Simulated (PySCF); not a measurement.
# CH3B2F3O2: spin-spin couplings at several levels of theory, part 2 of 3

PySCF 2.14.0. Atoms count from 0. The steps go on from the part before.

## (6) Spin-spin couplings: PBE0/pcJ-1

What the job is given:

```
{"job": {"kind": "j", "xc": "PBE0", "basis": "pcJ-1"}, "charge": 0, "multiplicity": 1}
B      2.695221     0.310468    -0.045027
O      1.430497    -0.084231    -0.233184
B      0.161013    -0.460025    -0.350323
O     -0.786483     0.411645     0.147092
C     -2.104097     0.149650     0.088440
F     -2.526472     0.039030    -1.169253
F     -2.409346    -0.981454     0.720472
F     -2.761566     1.139364     0.662988
H      3.224075     0.972632    -0.906712
H      3.258380    -0.017850     0.973471
H     -0.146658    -1.503333    -0.861963
```

Method: PBE0/pcJ-1 indirect spin-spin coupling, non-relativistic, gas phase.

The log of the run:

```text
coarse grid: 10552 points
cycle   1  E = -538.8661160286  dE =  1.363e+00  |g| = 1.162e+00  |ddm| = 2.781e+00
cycle   2  E = -538.6071521106  dE =  2.590e-01  |g| = 1.754e+00  |ddm| = 1.284e+00
cycle   3  E = -539.0838749066  dE = -4.767e-01  |g| = 1.314e-01  |ddm| = 8.202e-01
cycle   4  E = -539.0856826614  dE = -1.808e-03  |g| = 8.735e-02  |ddm| = 1.073e-01
cycle   5  E = -539.0868960001  dE = -1.213e-03  |g| = 6.771e-03  |ddm| = 3.897e-02
cycle   6  E = -539.0869026008  dE = -6.601e-06  |g| = 3.743e-03  |ddm| = 6.348e-03
cycle   7  E = -539.0869048409  dE = -2.240e-06  |g| = 8.161e-04  |ddm| = 2.203e-03
final grid: 106968 points
cycle   8  E = -539.1667840489  dE = -2.224e-04  |g| = 1.009e-02  |ddm| = 1.752e-02
cycle   9  E = -539.1667695692  dE =  1.448e-05  |g| = 1.366e-02  |ddm| = 9.973e-03
cycle  10  E = -539.1667985552  dE = -2.899e-05  |g| = 1.117e-03  |ddm| = 6.544e-03
cycle  11  E = -539.1667987335  dE = -1.783e-07  |g| = 6.867e-04  |ddm| = 1.078e-03
cycle  12  E = -539.1667988059  dE = -7.239e-08  |g| = 1.109e-04  |ddm| = 3.338e-04
cycle  13  E = -539.1667988083  dE = -2.395e-09  |g| = 3.775e-05  |ddm| = 9.219e-05
cycle  14  E = -539.1667988085  dE = -1.926e-10  |g| = 9.227e-06  |ddm| = 1.976e-05
converged SCF energy = -539.1667988085

Indirect spin-spin couplings (Hz)
  i      j    bonds     total        FC       PSO       DSO        SD
  0 B    1 O    1    -23.699   -29.530     6.209    -0.098    -0.279
  0 B    2 B    2      7.135     7.201     0.168    -0.331     0.097
  0 B    3 O    3     -0.287    -0.338     0.021     0.035    -0.005
  0 B    4 C    4      0.209     0.191     0.079    -0.070     0.010
  0 B    8 H    1    152.482   152.418    -1.126     0.630     0.560
  0 B    9 H    1    152.564   152.506    -1.130     0.631     0.558
  0 B   10 H    3      1.657     1.707     0.492    -0.559     0.017
  1 O    2 B    1    -40.763   -44.718     4.692    -0.167    -0.570
  1 O    4 C    3     -3.507    -3.431    -0.100     0.024         -
  1 O    5 F    4      0.187    -0.180     0.167     0.095     0.106
  1 O    6 F    4      0.210    -0.147     0.163     0.095     0.099
  1 O    7 F    4     -0.587     0.293    -0.719     0.133    -0.294
  1 O    8 H    2     -5.977    -6.845     0.752     0.116         -
  1 O    9 H    2     -5.196    -6.052     0.738     0.118         -
  1 O   10 H    2    -13.748   -14.220     0.391     0.081         -
  2 B    3 O    1    -14.839   -19.252     4.697    -0.204    -0.079
  2 B    4 C    2      3.223     3.345    -0.150     0.057    -0.028
  2 B    5 F    3      2.446     2.688    -0.133     0.085    -0.194
  2 B    6 F    3      3.218     3.541    -0.228     0.105    -0.200
  2 B    7 F    3      7.623     5.414     1.872    -0.570     0.907
  2 B    8 H    3      1.517     1.488     0.475    -0.478     0.032
  2 B    9 H    3      1.142     1.114     0.443    -0.449     0.034
  2 B   10 H    1    181.835   181.290    -1.460     1.432     0.574
  3 O    4 C    1     11.431     7.360     4.335    -0.265         -
  3 O    5 F    2      3.006    -3.286     9.182     0.011    -2.900
  3 O    6 F    2      4.205    -2.194     9.330     0.012    -2.943
  3 O    7 F    2    -46.700   -52.371     7.083    -0.036    -1.377
  3 O   10 H    2     -5.143    -5.659     0.483     0.033         -
  4 C    5 F    1   -331.864  -302.733   -37.809     1.610     7.068
  4 C    6 F    1   -332.226  -303.133   -37.773     1.611     7.069
  4 C    7 F    1   -314.392  -281.200   -41.066     1.594     6.281
  4 C   10 H    3      1.266     1.304    -0.314     0.276         -
  5 F    6 F    2      1.726    45.993   -83.650    -0.350    39.733
  5 F    7 F    2     11.858    46.420   -73.608    -0.428    39.473
  5 F   10 H    4      2.450     2.418    -0.472     0.671    -0.167
  6 F    7 F    2     11.368    45.182   -72.920    -0.428    39.534
  6 F   10 H    4      2.899     2.898    -0.579     0.754    -0.174
  7 F   10 H    4      2.655     3.039     1.266    -1.618    -0.032
  8 H    9 H    2     17.698    17.719     2.001    -2.022         -
  8 H   10 H    4     -1.807    -1.705     0.902    -1.003         -
  9 H   10 H    4     -1.849    -1.747     0.857    -0.959         -
```

It took 33 s on 1 thread of Intel Xeon 6975P-C, shared host; peak memory 1 GiB.

In short: J(C4,F5) -326.2 Hz, J(B2,H10) 181.8 Hz, J(B0,H8) 152.5 Hz (means over like pairs).

## (7) J couplings: B97-2/pcJ-1

Settings changed since step 6:

```diff
@@ -1,2 +1,2 @@
-{"job": {"kind": "j", "xc": "PBE0", "basis": "pcJ-1"}, "charge": 0, "multiplicity": 1}
+{"job": {"kind": "j", "xc": "B97-2", "basis": "pcJ-1"}, "charge": 0, "multiplicity": 1}
 B      2.695221     0.310468    -0.045027
```

With the program's defaults for keys left out, this is: B97-2/pcJ-1 indirect spin-spin coupling, non-relativistic, gas phase.

The log of the run:

```text
coarse grid: 10552 points
cycle   1  E = -539.2375364153  dE =  1.350e+00  |g| = 1.219e+00  |ddm| = 2.791e+00
cycle   2  E = -538.9229789979  dE =  3.146e-01  |g| = 1.879e+00  |ddm| = 1.372e+00
cycle   3  E = -539.4735407786  dE = -5.506e-01  |g| = 1.506e-01  |ddm| = 8.949e-01
cycle   4  E = -539.4762643209  dE = -2.724e-03  |g| = 9.071e-02  |ddm| = 1.215e-01
cycle   5  E = -539.4775802860  dE = -1.316e-03  |g| = 7.663e-03  |ddm| = 4.063e-02
cycle   6  E = -539.4775890534  dE = -8.767e-06  |g| = 4.477e-03  |ddm| = 7.310e-03
cycle   7  E = -539.4775921641  dE = -3.111e-06  |g| = 8.831e-04  |ddm| = 2.543e-03
final grid: 106968 points
cycle   8  E = -539.5492799246  dE = -2.438e-04  |g| = 1.613e-02  |ddm| = 2.135e-02
cycle   9  E = -539.5492452704  dE =  3.465e-05  |g| = 2.173e-02  |ddm| = 1.504e-02
cycle  10  E = -539.5493110411  dE = -6.577e-05  |g| = 1.658e-03  |ddm| = 1.008e-02
cycle  11  E = -539.5493114973  dE = -4.562e-07  |g| = 6.271e-04  |ddm| = 1.329e-03
cycle  12  E = -539.5493115499  dE = -5.257e-08  |g| = 1.381e-04  |ddm| = 3.098e-04
cycle  13  E = -539.5493115532  dE = -3.327e-09  |g| = 2.459e-05  |ddm| = 8.197e-05
cycle  14  E = -539.5493115533  dE = -8.515e-11  |g| = 1.244e-05  |ddm| = 2.009e-05
converged SCF energy = -539.5493115533

Indirect spin-spin couplings (Hz)
  i      j    bonds     total        FC       PSO       DSO        SD
  0 B    1 O    1    -27.553   -33.102     5.933    -0.098    -0.286
  0 B    2 B    2      7.042     7.087     0.190    -0.332     0.096
  0 B    3 O    3     -0.573    -0.627     0.023     0.035    -0.004
  0 B    4 C    4      0.237     0.219     0.078    -0.070     0.010
  0 B    8 H    1    155.573   155.501    -1.100     0.627     0.546
  0 B    9 H    1    155.665   155.598    -1.105     0.628     0.544
  0 B   10 H    3      2.232     2.279     0.497    -0.559     0.016
  1 O    2 B    1    -43.416   -47.256     4.535    -0.167    -0.528
  1 O    4 C    3     -3.445    -3.370    -0.100     0.024         -
  1 O    5 F    4      0.220    -0.131     0.152     0.095     0.104
  1 O    6 F    4      0.229    -0.111     0.147     0.095     0.098
  1 O    7 F    4     -0.457     0.397    -0.707     0.133    -0.280
  1 O    8 H    2     -5.822    -6.663     0.726     0.116         -
  1 O    9 H    2     -5.070    -5.901     0.712     0.118         -
  1 O   10 H    2    -13.330   -13.792     0.380     0.081         -
  2 B    3 O    1    -16.314   -20.559     4.546    -0.204    -0.097
  2 B    4 C    2      3.093     3.210    -0.148     0.057    -0.026
  2 B    5 F    3      2.748     2.970    -0.125     0.085    -0.182
  2 B    6 F    3      3.531     3.833    -0.217     0.105    -0.191
  2 B    7 F    3      7.228     5.123     1.835    -0.570     0.840
  2 B    8 H    3      2.229     2.201     0.476    -0.478     0.030
  2 B    9 H    3      1.895     1.870     0.444    -0.450     0.032
  2 B   10 H    1    182.669   182.121    -1.450     1.428     0.570
  3 O    4 C    1     11.623     7.597     4.291    -0.265         -
  3 O    5 F    2      4.668    -1.617     9.100     0.011    -2.826
  3 O    6 F    2      5.750    -0.641     9.245     0.012    -2.866
  3 O    7 F    2    -44.091   -49.730     7.063    -0.036    -1.389
  3 O   10 H    2     -4.861    -5.373     0.478     0.033         -
  4 C    5 F    1   -330.575  -301.374   -37.454     1.610     6.643
  4 C    6 F    1   -330.958  -301.795   -37.420     1.611     6.646
  4 C    7 F    1   -312.779  -279.697   -40.630     1.594     5.955
  4 C   10 H    3      1.158     1.197    -0.315     0.276         -
  5 F    6 F    2    -13.132    30.918   -82.573    -0.350    38.873
  5 F    7 F    2     -3.002    31.692   -72.943    -0.428    38.677
  5 F   10 H    4      3.081     3.066    -0.480     0.671    -0.176
  6 F    7 F    2     -3.535    30.448   -72.270    -0.429    38.716
  6 F   10 H    4      3.583     3.599    -0.588     0.754    -0.182
  7 F   10 H    4      2.616     2.989     1.276    -1.619    -0.030
  8 H    9 H    2     17.796    17.819     2.002    -2.024         -
  8 H   10 H    4     -1.402    -1.301     0.903    -1.004         -
  9 H   10 H    4     -1.436    -1.334     0.858    -0.959         -
```

Run time: 32 s. Hardware: 1 thread of Intel Xeon 6975P-C, shared host; peak memory 1 GiB.

Key values: J(C4,F5) -324.8 Hz, J(B2,H10) 182.7 Hz, J(B0,H8) 155.6 Hz (means over like pairs).

## (8) Spin-spin couplings: CAM-B3LYP/pcJ-1

Settings changed since step 7:

```diff
@@ -1,2 +1,2 @@
-{"job": {"kind": "j", "xc": "B97-2", "basis": "pcJ-1"}, "charge": 0, "multiplicity": 1}
+{"job": {"kind": "j", "xc": "CAM-B3LYP", "basis": "pcJ-1"}, "charge": 0, "multiplicity": 1}
 B      2.695221     0.310468    -0.045027
```

With the program's defaults for keys left out, this is: CAM-B3LYP/pcJ-1 indirect spin-spin coupling, non-relativistic, gas phase.

The log of the run:

```text
coarse grid: 10552 points
cycle   1  E = -539.2165956691  dE =  1.483e+00  |g| = 1.271e+00  |ddm| = 2.717e+00
cycle   2  E = -539.0934013909  dE =  1.232e-01  |g| = 1.636e+00  |ddm| = 1.223e+00
cycle   3  E = -539.4857840779  dE = -3.924e-01  |g| = 8.780e-02  |ddm| = 6.936e-01
cycle   4  E = -539.4863844627  dE = -6.004e-04  |g| = 7.182e-02  |ddm| = 7.362e-02
cycle   5  E = -539.4871769773  dE = -7.925e-04  |g| = 8.163e-03  |ddm| = 3.331e-02
cycle   6  E = -539.4871884185  dE = -1.144e-05  |g| = 2.083e-03  |ddm| = 6.395e-03
cycle   7  E = -539.4871892107  dE = -7.922e-07  |g| = 1.035e-03  |ddm| = 1.916e-03
final grid: 106968 points
cycle   8  E = -539.5706688232  dE = -2.375e-04  |g| = 4.490e-03  |ddm| = 1.248e-02
cycle   9  E = -539.5706688647  dE = -4.150e-08  |g| = 3.650e-03  |ddm| = 2.803e-03
cycle  10  E = -539.5706703916  dE = -1.527e-06  |g| = 8.241e-04  |ddm| = 1.611e-03
cycle  11  E = -539.5706704786  dE = -8.695e-08  |g| = 1.373e-04  |ddm| = 3.629e-04
cycle  12  E = -539.5706704814  dE = -2.857e-09  |g| = 4.278e-05  |ddm| = 8.714e-05
cycle  13  E = -539.5706704817  dE = -3.175e-10  |g| = 1.688e-05  |ddm| = 2.884e-05
converged SCF energy = -539.5706704817

Indirect spin-spin couplings (Hz)
  i      j    bonds     total        FC       PSO       DSO        SD
  0 B    1 O    1    -25.244   -31.323     6.404    -0.098    -0.228
  0 B    2 B    2      8.016     8.044     0.196    -0.332     0.108
  0 B    3 O    3     -0.167    -0.214     0.013     0.035    -0.001
  0 B    4 C    4      0.194     0.176     0.077    -0.070     0.010
  0 B    8 H    1    158.239   158.259    -1.117     0.617     0.481
  0 B    9 H    1    158.258   158.282    -1.121     0.618     0.478
  0 B   10 H    3      1.150     1.199     0.495    -0.559     0.016
  1 O    2 B    1    -42.527   -46.705     4.852    -0.166    -0.508
  1 O    4 C    3     -3.548    -3.473    -0.100     0.024         -
  1 O    5 F    4      0.185    -0.178     0.163     0.095     0.106
  1 O    6 F    4      0.203    -0.151     0.160     0.095     0.100
  1 O    7 F    4     -0.572     0.251    -0.679     0.133    -0.277
  1 O    8 H    2     -7.380    -8.233     0.736     0.116         -
  1 O    9 H    2     -6.556    -7.397     0.722     0.118         -
  1 O   10 H    2    -14.995   -15.450     0.373     0.082         -
  2 B    3 O    1    -16.245   -20.774     4.812    -0.204    -0.080
  2 B    4 C    2      3.403     3.524    -0.150     0.057    -0.027
  2 B    5 F    3      2.993     3.248    -0.147     0.085    -0.194
  2 B    6 F    3      3.837     4.175    -0.243     0.105    -0.201
  2 B    7 F    3      7.979     5.784     1.874    -0.570     0.890
  2 B    8 H    3      1.045     1.017     0.479    -0.479     0.028
  2 B    9 H    3      0.666     0.639     0.447    -0.450     0.030
  2 B   10 H    1    189.060   188.596    -1.452     1.417     0.498
  3 O    4 C    1      9.444     5.255     4.453    -0.264         -
  3 O    5 F    2      2.594    -3.785     9.191     0.011    -2.822
  3 O    6 F    2      3.819    -2.664     9.337     0.012    -2.866
  3 O    7 F    2    -49.750   -55.577     7.173    -0.036    -1.310
  3 O   10 H    2     -5.565    -6.068     0.470     0.034         -
  4 C    5 F    1   -322.679  -293.754   -38.198     1.607     7.667
  4 C    6 F    1   -323.031  -294.145   -38.161     1.608     7.666
  4 C    7 F    1   -305.144  -271.918   -41.679     1.591     6.862
  4 C   10 H    3      1.255     1.292    -0.312     0.276         -
  5 F    6 F    2      8.108    54.768   -84.769    -0.349    38.458
  5 F    7 F    2     18.699    55.066   -74.108    -0.426    38.167
  5 F   10 H    4      3.362     3.355    -0.485     0.671    -0.179
  6 F    7 F    2     18.185    53.808   -73.418    -0.427    38.221
  6 F   10 H    4      3.907     3.932    -0.593     0.754    -0.185
  7 F   10 H    4      2.925     3.310     1.259    -1.618    -0.026
  8 H    9 H    2     21.461    21.486     2.006    -2.031         -
  8 H   10 H    4     -1.246    -1.145     0.903    -1.004         -
  9 H   10 H    4     -1.273    -1.172     0.858    -0.960         -
```

Run time: 45 s. Hardware: 1 thread of Intel Xeon 6975P-C, shared host; peak memory 1.2 GiB.

This run: J(C4,F5) -317.0 Hz, J(B2,H10) 189.1 Hz, J(B0,H8) 158.2 Hz (means over like pairs).

## (9) Indirect couplings: BHandHLYP/pcJ-1

Settings changed since step 8:

```diff
@@ -1,2 +1,2 @@
-{"job": {"kind": "j", "xc": "CAM-B3LYP", "basis": "pcJ-1"}, "charge": 0, "multiplicity": 1}
+{"job": {"kind": "j", "xc": "BHandHLYP", "basis": "pcJ-1"}, "charge": 0, "multiplicity": 1}
 B      2.695221     0.310468    -0.045027
```

Method: BHandHLYP/pcJ-1 indirect spin-spin coupling, non-relativistic, gas phase.

The log of the run:

```text
coarse grid: 10552 points
cycle   1  E = -539.2072615935  dE =  1.473e+00  |g| = 1.176e+00  |ddm| = 2.728e+00
cycle   2  E = -539.1771958376  dE =  3.007e-02  |g| = 1.329e+00  |ddm| = 1.076e+00
cycle   3  E = -539.4413894600  dE = -2.642e-01  |g| = 7.508e-02  |ddm| = 5.869e-01
cycle   4  E = -539.4419599100  dE = -5.705e-04  |g| = 5.689e-02  |ddm| = 6.701e-02
cycle   5  E = -539.4424741886  dE = -5.143e-04  |g| = 7.624e-03  |ddm| = 2.824e-02
cycle   6  E = -539.4424838633  dE = -9.675e-06  |g| = 1.436e-03  |ddm| = 5.083e-03
final grid: 106968 points
cycle   7  E = -539.4965621814  dE = -1.036e-04  |g| = 3.625e-03  |ddm| = 9.835e-03
cycle   8  E = -539.4965619938  dE =  1.877e-07  |g| = 3.588e-03  |ddm| = 3.085e-03
cycle   9  E = -539.4965637731  dE = -1.779e-06  |g| = 3.287e-04  |ddm| = 1.648e-03
cycle  10  E = -539.4965637890  dE = -1.589e-08  |g| = 1.288e-04  |ddm| = 2.072e-04
cycle  11  E = -539.4965637915  dE = -2.462e-09  |g| = 2.072e-05  |ddm| = 6.278e-05
cycle  12  E = -539.4965637916  dE = -1.151e-10  |g| = 9.589e-06  |ddm| = 1.953e-05
converged SCF energy = -539.4965637916

Indirect spin-spin couplings (Hz)
  i      j    bonds     total        FC       PSO       DSO        SD
  0 B    1 O    1    -30.055   -35.743     5.964    -0.098    -0.179
  0 B    2 B    2      8.131     8.125     0.222    -0.332     0.117
  0 B    3 O    3     -0.074    -0.125     0.014     0.035     0.002
  0 B    4 C    4      0.195     0.179     0.076    -0.070     0.011
  0 B    8 H    1    168.424   168.452    -1.068     0.606     0.434
  0 B    9 H    1    168.333   168.366    -1.072     0.608     0.431
  0 B   10 H    3      1.389     1.430     0.502    -0.561     0.017
  1 O    2 B    1    -47.121   -51.136     4.636    -0.166    -0.455
  1 O    4 C    3     -3.573    -3.509    -0.088     0.024         -
  1 O    5 F    4      0.162    -0.167     0.145     0.095     0.090
  1 O    6 F    4      0.178    -0.143     0.143     0.095     0.084
  1 O    7 F    4     -0.449     0.305    -0.628     0.133    -0.259
  1 O    8 H    2     -7.643    -8.440     0.681     0.116         -
  1 O    9 H    2     -6.788    -7.572     0.667     0.118         -
  1 O   10 H    2    -15.060   -15.490     0.348     0.082         -
  2 B    3 O    1    -20.281   -24.638     4.613    -0.203    -0.053
  2 B    4 C    2      2.658     2.770    -0.139     0.056    -0.029
  2 B    5 F    3      2.639     2.888    -0.146     0.085    -0.188
  2 B    6 F    3      3.514     3.839    -0.234     0.105    -0.195
  2 B    7 F    3      9.155     7.260     1.642    -0.570     0.824
  2 B    8 H    3      1.292     1.263     0.481    -0.480     0.027
  2 B    9 H    3      0.878     0.852     0.449    -0.451     0.028
  2 B   10 H    1    199.742   199.299    -1.426     1.401     0.467
  3 O    4 C    1      4.207     0.024     4.447    -0.264         -
  3 O    5 F    2     -4.008    -9.762     8.714     0.011    -2.970
  3 O    6 F    2     -2.697    -8.559     8.862     0.012    -3.013
  3 O    7 F    2    -53.916   -59.389     6.838    -0.036    -1.329
  3 O   10 H    2     -6.509    -6.986     0.442     0.035         -
  4 C    5 F    1   -286.960  -259.795   -36.807     1.606     8.036
  4 C    6 F    1   -287.347  -260.218   -36.771     1.607     8.034
  4 C    7 F    1   -269.465  -237.927   -40.268     1.591     7.140
  4 C   10 H    3      1.252     1.285    -0.309     0.276         -
  5 F    6 F    2     63.075   100.916   -77.779    -0.348    40.285
  5 F    7 F    2     74.594   101.998   -66.897    -0.424    39.917
  5 F   10 H    4      3.399     3.395    -0.467     0.667    -0.196
  6 F    7 F    2     74.072   100.738   -66.210    -0.425    39.969
  6 F   10 H    4      3.973     3.998    -0.575     0.750    -0.200
  7 F   10 H    4      2.374     2.739     1.252    -1.617    -0.000
  8 H    9 H    2     23.258    23.289     2.011    -2.042         -
  8 H   10 H    4     -1.197    -1.094     0.905    -1.007         -
  9 H   10 H    4     -1.227    -1.124     0.860    -0.962         -
```

Wall time 39 s (1 thread of Intel Xeon 6975P-C, shared host); peak memory 1.2 GiB.

In short: J(C4,F5) -281.3 Hz, J(B2,H10) 199.7 Hz, J(B0,H8) 168.4 Hz (means over like pairs).

(Part 2 of 3 ends here.)
